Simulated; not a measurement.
# C2H9NSi: the cost of one run

Program: an electronic-structure code, Gaussian basis. Level of theory: PBE0-D4/def2-TZVP structures, single points in def2-TZVPP, no counterpoise correction. These are calculated values, not measurements.

Levels: SPW92, PBE-D4, BLYP-D4, r2SCAN-D4, B97M-V, PBE0-D4, B3LYP-D4, r2SCAN0-D4, BHLYP-D4, CAM-B3LYP-D4, wB97X-V, wB97M-V, B2PLYP, PBE-QIDH, RPA on PBE, Hartree-Fock, MP2, CCSD, CCSD(T).

Correlated methods freeze the cores. B3LYP uses VWN-RPA correlation. B2PLYP carries no dispersion term here.

94 further runs of the same task are left out: 94 set aside as unsound or not needed. Runs told in other sessions of the task aren't counted.

### 1 The starting structure

The complex: 15 atoms, charge 0, spin multiplicity 1.

Atoms are counted from 1 here; the program's logs count them from 0.

Bond lengths: Si1–H3 1.498 Å, Si1–H4 1.490 Å, Si1–C5 1.865 Å, Si1–N7 1.722 Å, H2–H6 0.750 Å, C5–H9 1.093 Å, C5–H10 1.093 Å, C5–H11 1.092 Å, N7–C8 1.447 Å, N7–H12 1.008 Å, C8–H13 1.098 Å, C8–H14 1.094 Å, C8–H15 1.093 Å. Angles: H3–Si1–H4 106.4°, H3–Si1–C5 108.7°, H3–Si1–N7 114.2°, H4–Si1–C5 112.1°, H4–Si1–N7 106.7°, C5–Si1–N7 108.9°, Si1–C5–H9 110.4°, Si1–C5–H10 111.0°, Si1–C5–H11 111.0°, H9–C5–H10 107.5°, H9–C5–H11 108.4°, H10–C5–H11 108.3°, Si1–N7–C8 123.0°, Si1–N7–H12 117.3°, C8–N7–H12 113.1°, N7–C8–H13 113.8°, N7–C8–H14 110.9°, N7–C8–H15 109.4° and more.

Coordinates:

| atom | x (Å) | y (Å) | z (Å) |
| --- | --- | --- | --- |
| Si1 | -0.9119 | -0.6953 | -0.0461 |
| H2 | 2.0885 | 1.3270 | 2.0392 |
| H3 | -1.6371 | -1.5118 | -1.0721 |
| H4 | -0.4031 | -1.6564 | 0.9727 |
| C5 | -2.1035 | 0.5378 | 0.6861 |
| H6 | 1.6515 | 1.0937 | 1.4767 |
| N7 | 0.4589 | 0.1494 | -0.6559 |
| C8 | 1.6574 | -0.5194 | -1.1156 |
| H9 | -2.9834 | 0.0276 | 1.0853 |
| H10 | -2.4496 | 1.2463 | -0.0711 |
| H11 | -1.6350 | 1.1016 | 1.4954 |
| H12 | 0.2902 | 1.0259 | -1.1253 |
| H13 | 1.5983 | -0.8705 | -2.1544 |
| H14 | 2.5290 | 0.1362 | -1.0289 |
| H15 | 1.8499 | -1.3919 | -0.4859 |

Its parts: C2H9NSi holds atoms 1, 3, 4, 5, 7, 8, 9, 10, 11, 12, 13, 14, 15; H2 holds atoms 2, 6. Each part counts its atoms afresh in its own runs.

### 2 Relaxing C2H9NSi alone

relax-a/in.yaml

```yaml
crystal:
  periodic: [false, false, false]
  atoms:
    - {symbol: Si, position_ang: [-0.911896, -0.695294, -0.046096]}
    - {symbol: H, position_ang: [-1.637063, -1.511844, -1.072124]}
    - {symbol: H, position_ang: [-0.403118, -1.656351, 0.972711]}
    - {symbol: C, position_ang: [-2.103493, 0.537770, 0.686084]}
    - {symbol: N, position_ang: [0.458936, 0.149415, -0.655914]}
    - {symbol: C, position_ang: [1.657379, -0.519403, -1.115619]}
    - {symbol: H, position_ang: [-2.983436, 0.027565, 1.085330]}
    - {symbol: H, position_ang: [-2.449626, 1.246309, -0.071148]}
    - {symbol: H, position_ang: [-1.634985, 1.101553, 1.495398]}
    - {symbol: H, position_ang: [0.290195, 1.025883, -1.125300]}
    - {symbol: H, position_ang: [1.598295, -0.870465, -2.154390]}
    - {symbol: H, position_ang: [2.529004, 0.136249, -1.028859]}
    - {symbol: H, position_ang: [1.849919, -1.391918, -0.485913]}
basis:
  gaussian: {orbitals: def2-TZVP}
hamiltonian: {xc: pbe0, dispersion: d4}
relax: {f_tol: 0.005, max_steps: 200}
```

Started as:

```bash
dft run in.yaml --threads 8 --pin off --events-out ev --progress --plain --max-ram 19148MiB
```

**Question.** How long does this run take on 8 threads of Intel Xeon at 2.50GHz, shared host?

About 34 s.
